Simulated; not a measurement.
Predict the output of the script below (the DFT code, driven from Python).

`bde_c2h7bo2.py`:
```python
'''X-H bond energies of C2H7BO2 without relaxation.'''

import dft as az


def energy(molecule, charge=0, unpaired=0):
    calc = (
        molecule.calculation()
        .basis(gaussian='def2-TZVP')
        .functional('hf')
    )
    if charge:
        calc = calc.charge(charge)
    if unpaired:
        calc = calc.spin('collinear', total=unpaired)
    return calc.run(threads=1).report['free_energy_ev']

def without(molecule, index):
    rest = az.Crystal.molecule()
    for i, site in enumerate(molecule.cartesian_sites):
        if i != index:
            rest = rest.atom(site.symbol, site.position_ang)
    return rest

molecule = (
    az.Crystal.molecule()
    .atom('B', (-0.3287, 1.5431, 1.6543))
    .atom('O', (0.2292, 0.3214, 1.1961))
    .atom('C', (-0.223, 0.06, -0.135))
    .atom('C', (0.5113, -1.2416, -0.5921))
    .atom('O', (0.0084, -1.5718, -1.903))
    .atom('H', (0.1885, 2.6268, 1.4695))
    .atom('H', (-1.3942, 1.5804, 2.1999))
    .atom('H', (-1.2615, -0.0367, -0.1782))
    .atom('H', (0.1417, 0.8841, -0.7756))
    .atom('H', (0.1288, -2.0697, 0.1185))
    .atom('H', (1.5382, -1.1784, -0.5337))
    .atom('H', (0.5384, -0.9729, -2.4867))
)

whole = energy(molecule, 0)
hydrogen = energy(az.Crystal.molecule().atom('H', (0, 0, 0)), 0, 1)
print(f'E(molecule) = {whole:.5f} eV, E(H) = {hydrogen:.5f} eV')
for index in [6, 10, 11]:
    radical = energy(without(molecule, index), 0, 1)
    print(f'H{index}: homolysis {96.485332 * (radical + hydrogen - whole):.1f} kJ/mol')
    anion = energy(without(molecule, index), -1)
    print(f'H{index}: loss of a proton {96.485332 * (anion - whole):.1f} kJ/mol')
```

Running `python bde_c2h7bo2.py` prints:
```text
E(molecule) = -6919.85787 eV, E(H) = -13.60052 eV
H6: homolysis 359.0 kJ/mol
H6: loss of a proton 1829.2 kJ/mol
H10: homolysis 371.8 kJ/mol
H10: loss of a proton 1794.4 kJ/mol
H11: homolysis 315.3 kJ/mol
H11: loss of a proton 1655.7 kJ/mol
```

Reading the output:
- Total energies depend on the basis set; only differences at equal settings carry meaning.
- The geometry is a force-field or estimated start, not a minimum of this method, and the basis set is short of its limit. All parts are taken at fixed geometry, without zero-point energy.
- Hartree-Fock leaves correlation out, so bond, atomisation and ionisation energies come out well too low.
- Anions want diffuse functions, which this basis lacks.
- Wall time of the script: 62 s on 1 thread of Arm Neoverse V1 (shared host), peak memory 0.65 GiB.
